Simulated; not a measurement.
# LiC2: which structure is lowest, part 2 of 4

Aim: relax 2 candidate structures of LiC2 by the same steps and rank them by energy.

DFT PBE, scalar-relativistic, plane waves, PAW.

**4. Relaxing cell and atoms (candidate A)**

Contents of input.yaml:

```yaml
crystal:
  lattice:
    - [-1.2054143688, 1.2054143688, 3.8202710812]
    - [1.2054143688, -1.2054143688, 3.8202710812]
    - [1.2054143688, 1.2054143688, -3.8202710812]
  atoms:
    - { symbol: Li, position: [0.0, 0.0, 0.0] }
    - { symbol: C, position: [0.2665855582, 0.2665855582, 0.0] }
    - { symbol: C, position: [0.7334144418, 0.7334144418, 0.0] }
basis:
  ecutwfc: 420
kpoints:
  mp_grid: { grid: [26, 26, 26] }
hamiltonian:
  xc: pbe
scf:
  occupations: { method: gaussian, width: 0.1 }
output:
  forces: true
  stress: true
  eigenvalues: true
relax:
  adjacent_minimum: "off"
  f_tol: 0.01
  max_steps: 80
  cell: { stress_tol: 0.05 }
```

Run with:

```sh
$ dft run input.yaml --threads 1 --pin off --max-ram 2560MiB --backend cpu --events-out ev --progress --plain --runs-dir out
```

The program printed:

```text
Warning: RAYON_NUM_THREADS=1 ignored (pool sized by the plan → 1); use --threads N
basis.fft_grid_basis auto: the FFT boxes are laid along the combinations [[1, 0, 1], [0, 1, 1], [0, 0, 1]] of the cell's own vectors, 2.411, 2.411 and 4.183 Å long. The dense box has 18×18×30 points. Along the cell's own vectors, as sized, it would have 30×30×30, 2.78 times as many. Of the 16 symmetry operations that the crystal satisfies within crystal.symmetry.tolerance (time reversal apart; of a slab, those that keep its plane) the dense box along the cell's own vectors carries 16, and the one as laid loses 12 of those. basis.fft_grid_basis: typed keeps the cell's own vectors: state it where this run's energies or levels are differenced outside the engine with another run's, or held beside a run that keeps those vectors.
Engine: dft, aarch64-unknown-linux-gnu
Pseudopotentials: kind: paw
Pseudopotential: Li, paw, valence charge 3, recommended cutoff 420 eV (normal), Li.paw
Pseudopotential: C, paw, valence charge 4, recommended cutoff 420 eV (normal), C.paw
Functional definition: PBE
  parameter kappa = 0.804
  parameter beta = 0.06672455060314922
  exchange = pbe_x(kappa = kappa, mu = beta*pi^2/3)
  correlation = pbe_c(beta = beta)
Crystal: 3 atoms, lattice volume = 22.204 Å³
Basis set: ecut = 420 eV, 405 PW (Γ), FFT grids on a1+a3, a2+a3, a3, exchange–correlation on 36×36×60 points (8 copies of the dense FFT grid, shifted against one another)
Bands: 10, of which v1, the nominal top of the filled ones, is band 6 counted from 1 (5 counted from 0)
Symmetry: 16 space group operations
Space group: I4/mmm (ITA 139), of the structure as read, at distance tolerance 2.8e-5 Å
k-points: 1330 of 17576
Non-local potential: Li, projectors of the file, l = 0: 3, l = 1: 2, l = 2: 1
Non-local potential: C, projectors of the file, l = 0: 2, l = 1: 2, l = 2: 1
PAW form: soft (Blöchl's): semilocal exchange-correlation on the pseudo side does not see the compensation charge
PAW one-centre angular grid: Li, 110 points (default); XC on 64 Gauss nodes
PAW one-centre angular grid: C, 110 points (default); XC on 64 Gauss nodes
Initial density: superposition of atomic densities (neutral atoms: chi_scale 0, normalization atom), corrected by the library's trained network
Initial wavefunctions: pseudopotential atomic-orbital guess
Functional: x = pbe(κ = 0.804, μ = 0.2195149727645171), c = pbe(β = 0.06672455060314922)
SCF iter   1: F=—  HF=-701.959518 eV  |F-HF|=—  |Δ(HF+E_count)|=         —  Δρ=1.56e-2  dr2=2.69e-2  ethr=1.77e-3  ⟨swp⟩=4.6  Hψ=72117  notcnv=0
preconditioner: auto → none  [metal: Δε(μ)=0.004 eV  Ē_g=13.840 eV  σ=0.100 eV  W_gap=0.02  n_scr=2 (ndim 8)  ℏωp=23.6 eV  f_vac=0.000  D(μ)=0.80/eV (n_scr^D=2)  sad-step TF]
SCF iter   2: F=—  HF=-701.955514 eV  |F-HF|=—  |Δ(HF+E_count)|=   4.00e-3  Δρ=8.90e-3  dr2=1.03e-2  ethr=2.45e-4  ⟨swp⟩=1.0  Hψ=23940  notcnv=0
SCF iter   3: F=—  HF=-701.953588 eV  |F-HF|=—  |Δ(HF+E_count)|=   1.93e-3  Δρ=7.60e-4  dr2=9.00e-5  ethr=9.32e-5  ⟨swp⟩=1.9  Hψ=14866  notcnv=0
SCF iter   4: F=—  HF=-701.953640 eV  |F-HF|=—  |Δ(HF+E_count)|=   5.23e-5  Δρ=2.31e-4  dr2=5.81e-6  ethr=8.18e-7  ⟨swp⟩=2.4  Hψ=18633  notcnv=0  defer=12
SCF iter   5: F=—  HF=-701.953643 eV  |F-HF|=—  |Δ(HF+E_count)|=   3.30e-6  Δρ=5.36e-5  dr2=4.15e-7  ethr=5.28e-8  ⟨swp⟩=2.3  Hψ=16559  notcnv=0  defer=14
SCF iter   6: F=-701.953643 eV  HF=-701.953643 eV  |F-HF|=6.48e-10  |Δ(HF+E_count)|=   1.48e-7  Δρ=7.63e-6  dr2=1.02e-8  ethr=9.09e-10  ⟨swp⟩=6.0  Hψ=60829  notcnv=0
SCF 1 converged in 6 iterations: F = -701.953643 eV  dr2 = 1.02e-8
relax step   1: F+E_penalty+E_count = -701.95364337 eV  Δ(F+E_penalty+E_count) = +0.000e0 eV  max|allowed force component| = 3.112e-1 eV/Å  Δτ_max = 0.0000 Å  P = +0.055 GPa  Ω = 22.204 Å³  (6 SCF iters, dr2 threshold 1.00e-7 eV, accepted)
Crystal: 3 atoms, lattice volume = 22.271 Å³
Initial density: handed on by an earlier stage of this run
Initial wavefunctions: those handed on with the density
iter 1 solved again at ethr=9.26e-6 eV; its pass at ethr=3.10e-3 eV (dr2=1.02e-3 eV) is discarded
SCF iter   1: F=—  HF=-701.958634 eV  |F-HF|=—  |Δ(HF+E_count)|=         —  Δρ=2.04e-3  dr2=1.00e-3  ethr=9.26e-6  ⟨swp⟩=1.1  Hψ=86848  notcnv=0
preconditioner: auto → none  [metal: Δε(μ)=0.002 eV  Ē_g=13.830 eV  σ=0.100 eV  W_gap=0.01  n_scr=2 (ndim 8)  ℏωp=23.6 eV  f_vac=0.000  D(μ)=0.74/eV (n_scr^D=2)]
SCF iter   2: F=—  HF=-701.958315 eV  |F-HF|=—  |Δ(HF+E_count)|=   3.19e-4  Δρ=5.55e-4  dr2=6.00e-5  ethr=9.12e-6  ⟨swp⟩=1.6  Hψ=16469  notcnv=0
SCF iter   3: F=—  HF=-701.958337 eV  |F-HF|=—  |Δ(HF+E_count)|=   2.23e-5  Δρ=1.19e-4  dr2=1.62e-6  ethr=5.45e-7  ⟨swp⟩=1.9  Hψ=17469  notcnv=0
iter 4 did not close the SCF: its close was put off for the readings that it lacked (scf_convergence_deferred on its scf_iter line)
SCF iter   4: F=-701.958337 eV  HF=-701.958337 eV  |F-HF|=1.70e-9  |Δ(HF+E_count)|=   4.37e-7  Δρ=5.55e-6  dr2=2.75e-9  ethr=1.47e-8  ⟨swp⟩=1.1  Hψ=13439  notcnv=0
iter 5 did not close the SCF: its close was put off for the readings that it lacked (scf_convergence_deferred on its scf_iter line)
SCF iter   5: F=-701.958337 eV  HF=-701.958337 eV  |F-HF|=1.30e-10  |Δ(HF+E_count)|=   2.85e-9  Δρ=1.25e-6  dr2=1.07e-10  ethr=2.50e-11  ⟨swp⟩=2.4  Hψ=19679  notcnv=0
SCF iter   6: F=-701.958337 eV  HF=-701.958337 eV  |F-HF|=7.96e-13  |Δ(HF+E_count)|=  1.52e-10  Δρ=8.64e-8  dr2=1.58e-12  ethr=1.00e-12  ⟨swp⟩=1.0  Hψ=39689  notcnv=0
the search or the solves at the SCF's close seem to have found levels that the self-consistency loop had missed (the run counts 1). By its estimate they hold under 1e-12 electrons; where the run keeps them, the occupations were computed again with them
SCF 2 converged in 6 iterations: F = -701.958337 eV  dr2 = 1.58e-12
relax step   2: F+E_penalty+E_count = -701.95833722 eV  Δ(F+E_penalty+E_count) = -4.694e-3 eV  max|allowed force component| = 1.887e-1 eV/Å  Δτ_max = 0.0091 Å  P = -0.260 GPa  Ω = 22.271 Å³  energy of the carried Pulay correction = -2.107e-4 eV  (6 SCF iters, dr2 threshold 3.00e-7 eV, accepted)
Crystal: 3 atoms, lattice volume = 22.363 Å³
iter 1 solved again at ethr=1.62e-5 eV; its pass at ethr=3.10e-3 eV (dr2=1.78e-3 eV) is discarded
SCF iter   1: F=—  HF=-701.961016 eV  |F-HF|=—  |Δ(HF+E_count)|=         —  Δρ=2.78e-3  dr2=1.76e-3  ethr=1.62e-5  ⟨swp⟩=1.1  Hψ=88170  notcnv=0
preconditioner: auto → none  [metal: Δε(μ)=0.003 eV  Ē_g=13.811 eV  σ=0.100 eV  W_gap=0.02  n_scr=2 (ndim 8)  ℏωp=23.6 eV  f_vac=0.000  D(μ)=0.69/eV (n_scr^D=2)]
SCF iter   2: F=—  HF=-701.960448 eV  |F-HF|=—  |Δ(HF+E_count)|=   5.68e-4  Δρ=7.76e-4  dr2=1.13e-4  ethr=1.60e-5  ⟨swp⟩=1.6  Hψ=16199  notcnv=0
SCF iter   3: F=—  HF=-701.960458 eV  |F-HF|=—  |Δ(HF+E_count)|=   9.98e-6  Δρ=1.53e-4  dr2=2.27e-6  ethr=1.03e-6  ⟨swp⟩=2.0  Hψ=17842  notcnv=0
iter 4 did not close the SCF: its close was put off for the readings that it lacked (scf_convergence_deferred on its scf_iter line)
SCF iter   4: F=-701.960459 eV  HF=-701.960459 eV  |F-HF|=1.52e-9  |Δ(HF+E_count)|=   9.70e-7  Δρ=4.91e-6  dr2=1.73e-9  ethr=2.06e-8  ⟨swp⟩=1.4  Hψ=14642  notcnv=0
iter 5 did not close the SCF: its close was put off for the readings that it lacked (scf_convergence_deferred on its scf_iter line)
SCF iter   5: F=-701.960459 eV  HF=-701.960459 eV  |F-HF|=1.12e-10  |Δ(HF+E_count)|=   2.32e-9  Δρ=1.05e-6  dr2=6.89e-11  ethr=1.58e-11  ⟨swp⟩=2.3  Hψ=20613  notcnv=0
SCF iter   6: F=-701.960459 eV  HF=-701.960459 eV  |F-HF|=1.14e-13  |Δ(HF+E_count)|=  1.24e-10  Δρ=5.26e-8  dr2=3.90e-13  ethr=1.00e-12  ⟨swp⟩=1.0  Hψ=38802  notcnv=0
the search or the solves at the SCF's close seem to have found levels that the self-consistency loop had missed (the run counts 2). By its estimate they hold under 1e-12 electrons; where the run keeps them, the occupations were computed again with them
SCF 3 converged in 6 iterations: F = -701.960459 eV  dr2 = 3.90e-13
relax step   3: F+E_penalty+E_count = -701.96045855 eV  Δ(F+E_penalty+E_count) = -2.121e-3 eV  max|allowed force component| = 1.758e-3 eV/Å  Δτ_max = 0.0138 Å  P = -0.383 GPa  Ω = 22.363 Å³  energy of the carried Pulay correction = -4.949e-4 eV  (6 SCF iters, dr2 threshold 3.00e-7 eV, accepted)
[... 13 lines left out ...]
relax step   4: F+E_penalty+E_count = -701.96066566 eV  Δ(F+E_penalty+E_count) = -2.071e-4 eV  max|allowed force component| = 1.206e-3 eV/Å  Δτ_max = 0.0007 Å  P = -0.060 GPa  Ω = 22.314 Å³  energy of the carried Pulay correction = -3.447e-4 eV  (6 SCF iters, dr2 threshold 3.00e-7 eV, accepted)
[... 13 lines left out ...]
relax step   5: F+E_penalty+E_count = -701.96067596 eV  Δ(F+E_penalty+E_count) = -1.030e-5 eV  max|allowed force component| = 5.498e-4 eV/Å  Δτ_max = 0.0002 Å  P = +0.005 GPa  Ω = 22.313 Å³  energy of the carried Pulay correction = -3.408e-4 eV  (6 SCF iters, dr2 threshold 5.13e-8 eV, accepted)
[... 16 lines left out ...]
relax step   6: F+E_penalty+E_count = -701.96103665 eV  Δ(F+E_penalty+E_count) = -3.607e-4 eV  max|allowed force component| = 6.041e-4 eV/Å  Δτ_max = 0.0000 Å  P = +0.032 GPa  Ω = 22.313 Å³  stress off target by 6.91e-2 GPa  SCF on the basis re-selected at this cell (its energy is not comparable with the rows above)  (8 SCF iters)
[... 16 lines left out ...]
relax step   7: F+E_penalty+E_count = -701.96103005 eV  Δ(F+E_penalty+E_count) = +6.597e-6 eV  max|allowed force component| = 8.409e-6 eV/Å  Δτ_max = 0.0000 Å  P = +0.000 GPa  Ω = 22.316 Å³  energy of the carried Pulay correction = -7.912e-6 eV  (7 SCF iters, dr2 threshold 1.19e-8 eV, accepted)
iter 1 solved again at ethr=4.68e-8 eV; its pass at ethr=3.10e-3 eV (dr2=5.15e-6 eV) is discarded
SCF iter   1: F=—  HF=-701.961007 eV  |F-HF|=—  |Δ(HF+E_count)|=         —  Δρ=3.17e-6  dr2=8.55e-10  ethr=4.68e-8  ⟨swp⟩=3.1  Hψ=109821  notcnv=0
eigensolver tolerance schedule: the retry pair's looser diagonalisation over-reported the residual by 6023.75 of it (diagonalisation noise at 0.10 of the residual, at the tolerance the schedule requests for it); recorded, not acted on — ethr = c·dr2/N_el stays at c = 1.0e-1
SCF iter   2: F=—  HF=-701.961041 eV  |F-HF|=—  |Δ(HF+E_count)|=   3.42e-5  Δρ=1.54e-6  dr2=2.84e-10  ethr=7.78e-12  ⟨swp⟩=3.8  Hψ=28054  notcnv=0
SCF iter   3: F=—  HF=-701.961041 eV  |F-HF|=—  |Δ(HF+E_count)|=  2.07e-10  Δρ=1.05e-6  dr2=1.07e-10  ethr=2.58e-12  ⟨swp⟩=1.0  Hψ=13300  notcnv=0
iter 4 did not close the SCF: its close was put off for the readings that it lacked (scf_convergence_deferred on its scf_iter line)
SCF iter   4: F=-701.961041 eV  HF=-701.961041 eV  |F-HF|=8.75e-12  |Δ(HF+E_count)|=  2.05e-10  Δρ=2.04e-7  dr2=2.89e-12  ethr=1.00e-12  ⟨swp⟩=2.0  Hψ=19586  notcnv=0
iter 5 did not close the SCF: its close was put off for the readings that it lacked (scf_convergence_deferred on its scf_iter line)
SCF iter   5: F=-701.961041 eV  HF=-701.961041 eV  |F-HF|=1.14e-13  |Δ(HF+E_count)|=  9.55e-12  Δρ=3.42e-8  dr2=1.22e-13  ethr=1.00e-12  ⟨swp⟩=1.0  Hψ=13300  notcnv=0
iter 6 did not close the SCF: its close was put off for the readings that it lacked (scf_convergence_deferred on its scf_iter line)
SCF iter   6: F=-701.961041 eV  HF=-701.961041 eV  |F-HF|=0.00e0  |Δ(HF+E_count)|=  3.41e-13  Δρ=1.71e-8  dr2=3.19e-14  ethr=1.00e-12  ⟨swp⟩=1.0  Hψ=13300  notcnv=0
iter 7 did not close the SCF: its close was put off for the readings that it lacked (scf_convergence_deferred on its scf_iter line)
SCF iter   7: F=-701.961041 eV  HF=-701.961041 eV  |F-HF|=0.00e0  |Δ(HF+E_count)|=  2.27e-13  Δρ=8.45e-9  dr2=7.17e-15  ethr=1.00e-12  ⟨swp⟩=1.0  Hψ=13300  notcnv=0
SCF iter   8: F=-701.961041 eV  HF=-701.961041 eV  |F-HF|=2.27e-13  |Δ(HF+E_count)|=  1.14e-13  Δρ=4.53e-9  dr2=2.17e-15  ethr=1.00e-12  ⟨swp⟩=2.0  Hψ=35194  notcnv=0
SCF 8 converged in 8 iterations: F = -701.961041 eV  dr2 = 2.17e-15
relax step   8: F+E_penalty+E_count = -701.96104119 eV  Δ(F+E_penalty+E_count) = -1.114e-5 eV  max|allowed force component| = 9.314e-6 eV/Å  Δτ_max = 0.0000 Å  P = +0.001 GPa  Ω = 22.316 Å³  stress off target by 1.00e-3 GPa  SCF on the basis re-selected at this cell (its energy is not comparable with the rows above)  (8 SCF iters)
basis re-selected at this cell: Δ(F+E_penalty+E_count) = -1.114e-5 eV, ΔP = +0.000 GPa vs the last step (what re-selecting the basis moved, of the pressure what is left beyond the Pulay correction that the steps carried, after the strain that the cell walked since its last selection, with what the two solves' SCF thresholds leave and, on support functions, any second-order correction that the steps lacked; it is no measure of the basis error at this ecutwfc). This SCF's stress stands 1.00e-3 GPa from its target on what of the cell is left free (relax.cell.stress_tol is 5.00e-2 GPa) and its largest allowed force component is 9.31e-6 eV/Å (relax.f_tol is 1.00e-2 eV/Å): within both
SCF converged after 8 iterations
Free energy (F): -701.961041 eV
Harris-Foulkes:  -701.961041 eV  (|F-HF|=2.27e-13)
Internal energy: -701.957539 eV  (E = F + TS)
E sigma→0 (E₀):  -701.959290 eV
Entropy (-TS):   -0.003503 eV (-1.168 meV/atom)
Fermi energy:    8.823832 eV
--- Per-component energies (eV) ---
  E_band       = -62.120222
  E_kinetic    = 195.990722
  E_local      = -282.505759  (includes V_loc(G=0)·N_el)
  E_nonlocal   = 20.888706
  E_hartree    = 80.035242
  E_xc         = -106.574994
  E_vxc        = -132.708498  (∫ρ·V_xc dr)
  E_paw        = -217.766440  (= ΣΔE_a)
  E_vpaw       = -23.855898  (= ΣTr[D̂ρ^β])
  E_aug_tail   = 0.000022  (compensation charges beyond the density's cutoff)
  E_ewald      = -392.025038
  E_smearing   = -0.003503  (= −TS)
  E_closure    = -0.000000  (closes the sum)
  Σ components = -701.961041   (vs F -701.961041, Δ=0.00e0)
--- Forces (eV/Å), atoms counted from 1 ---
  atom   1  Li     0.00000000     0.00000000    -0.00000000
  atom   2  C      0.00000000    -0.00000000     0.00000931
  atom   3  C      0.00000000     0.00000000    -0.00000931
  max |Σ_I F_I| component: 1.04e-17 eV/Å
--- Stress (GPa, compression-positive) ---
        0.001000       0.000000      -0.000000
        0.000000       0.001000       0.000000
        0.000000      -0.000000      -0.000298
  P = ⅓ Tr σ = 0.0006 GPa (0.006 kbar)
--- Band table (eV; the first three rows and the last of 1330) ---
  k-point 0: bands = ["-37.7798", "-9.6355", "1.3144", "5.9912", "5.9912", "9.3423", "13.0567", "16.5008", "21.2155", "21.2155"]
  k-point 1: bands = ["-37.7776", "-9.5768", "1.3808", "5.8257", "5.8479", "9.3415", "13.2720", "16.3592", "20.9745", "21.1252"]
  k-point 2: bands = ["-37.7714", "-9.4004", "1.5800", "5.3683", "5.4668", "9.3395", "13.8692", "15.9894", "20.1607", "20.7125"]
  k-point 1329: bands = ["-37.7785", "-9.6316", "0.5323", "5.9292", "5.9292", "12.8612", "14.3879", "15.9481", "17.8037", "20.8480"]
--- Relaxed structure (6 steps of the walk, 6 accepted, 2 SCFs on fresh bases) ---
  F+E_penalty+E_count = -701.96104119 eV   max|allowed force component| = 9.314e-6 eV/Å   (the final SCF, on the basis selected at the relaxed cell)
  cell:  # Å, volume = 22.3155 Å³
    - [-1.2081819285900162, 1.2081819285900162, 3.8219245549257765]
    - [1.2081819285900162, -1.2081819285900162, 3.8219245549257765]
    - [1.2081819285900162, 1.2081819285900162, -3.8219245549257765]
  atoms:
    - { symbol: Li, position: [-1.5106566239133243e-19, -1.5106566239133258e-19, -1.415699344892148e-34] }
    - { symbol: C, position: [0.26366312339717307, 0.26366312339717307, 1.0761807021662189e-34] }
    - { symbol: C, position: [0.7363368766028269, 0.7363368766028269, 1.4228551250690035e-34] }
```

Run time: 3.3 min. Hardware: 1 thread of Arm Neoverse V1, shared host; peak memory 0.62 GiB.

Step by step:

```csv
step,energy from step 1 (eV/cell),largest force component (eV/Å),pressure (GPa),volume (Å³)
1,0.0000,0.3112,0.05,22.20
2,-0.0047,0.1887,-0.26,22.27
3,-0.0068,0.0018,-0.38,22.36
4,-0.0070,0.0012,-0.06,22.31
5,-0.0070,0.0006,0.00,22.31
6,-0.0074,0.0006,0.03,22.31
7,-0.0074,0.0000,0.00,22.32
8,-0.0074,0.0000,0.00,22.32
```

Step 1 is the start. Steps 6, 8 each repeat the geometry before them on a plane-wave basis chosen anew, so the energy can jump there without any move.

Lengths and angles in the start's conventional setting:

|  | before | after | change |
| --- | --- | --- | --- |
| a (Å) | 2.411 | 2.416 | +0.2 % |
| b (Å) | 2.411 | 2.416 | +0.2 % |
| c (Å) | 7.641 | 7.644 | 0.0 % |
| volume (Å³/atom) | 7.40 | 7.44 | +0.5 % |
| shortest distance (Å) | 1.723 | 1.721 | -0.1 % |
| space group (0.01 Å) | I4/mmm | I4/mmm | same |

The run keeps the 16 symmetry operations of the start, so it could not have lowered the symmetry.

**5. Candidate B: SiS2 type (I-42d, No. 122)**

It takes space group I-42d (No. 122, tetragonal). Conventional cell: a = 4.265 Å, b = 4.265 Å, c = 6.861 Å, α = 90.00°, β = 90.00°, γ = 90.00°. Li (site symmetry -4) is surrounded by 4 C at 1.68 Å. Around C (site symmetry 2) lie 2 Li at 1.68 Å.

```cif
data_structure
_symmetry_space_group_name_H-M 'P 1'
_symmetry_Int_Tables_number 1
_cell_length_a 4.5678
_cell_length_b 4.5678
_cell_length_c 4.5678
_cell_angle_alpha 124.333
_cell_angle_beta 124.333
_cell_angle_gamma 82.645
_cell_volume 62.41
loop_
_atom_site_label
_atom_site_type_symbol
_atom_site_fract_x
_atom_site_fract_y
_atom_site_fract_z
_atom_site_occupancy
Li1 Li 0.00000 0.00000 0.00000 1
Li2 Li 0.75000 0.25000 0.50000 1
C1 C 0.37500 0.35220 0.47720 1
C2 C 0.64780 0.12500 0.02280 1
C3 C 0.87500 0.89780 0.52280 1
C4 C 0.10220 0.62500 0.97720 1
```

**6. Quick check of gap, pressure and forces (candidate B)**

Contents of input.yaml:

```yaml
crystal:
  lattice:
    - [-2.1326961384, 2.1326961384, 3.4304141946]
    - [2.1326961384, -2.1326961384, 3.4304141946]
    - [2.1326961384, 2.1326961384, -3.4304141946]
  atoms:
    - { symbol: Li, position: [0.0, 0.0, 0.0] }
    - { symbol: Li, position: [0.75, 0.25, 0.5] }
    - { symbol: C, position: [0.375, 0.3522, 0.4772] }
    - { symbol: C, position: [0.6478, 0.125, 0.0228] }
    - { symbol: C, position: [0.875, 0.8978, 0.5228] }
    - { symbol: C, position: [0.1022, 0.625, 0.9772] }
basis:
  ecutwfc: 420
kpoints:
  mp_grid: { grid: [6, 6, 6] }
hamiltonian:
  xc: pbe
scf:
  occupations: { method: gaussian, width: 0.1 }
  lower_state_search: "off"
output:
  forces: true
  stress: true
  eigenvalues: true
```

Run with:

```sh
$ dft run input.yaml --threads 1 --pin off --max-ram 2560MiB --backend cpu --events-out ev --progress --plain --runs-dir out
```

The program printed, cut to the lines that bear on the results:

```text
Warning: RAYON_NUM_THREADS=1 ignored (pool sized by the plan → 1); use --threads N
[...]
[... 4 set-up lines as earlier in the session ...]
[...]
Crystal: 6 atoms, lattice volume = 62.411 Å³
[...]
  atom   6  C      0.00000000     3.81115621     0.00000000
[...]
--- Stress (GPa, compression-positive) ---
       25.043658       0.000000       0.000000
       -0.000000      25.043658      -0.000000
        0.000000      -0.000000       4.912016
  P = ⅓ Tr σ = 18.3331 GPa (183.331 kbar)
--- Band table (eV; the first three rows and the last of 30) ---
  k-point 0: bands = ["-40.2946", "-40.2207", "-7.9526", "-4.4862", "-4.4862", "-3.2699", "1.4835", "1.4835", "1.5708", "1.9136", "2.2131", "3.4387", "3.4877", "3.6101", "3.6101", "6.5217", "6.5217"]
[...]
```

Run time: 4.4 s. Hardware: 1 thread of Arm Neoverse V1, shared host; peak memory 0.32 GiB.

From the probe: pressure 18.3 GPa, largest force 3.81 eV/Å, gap on this mesh none (metal). With stress or forces this large, a rough relaxation on a coarse mesh goes ahead of the careful one.

(Part 2 of 4 ends here.)
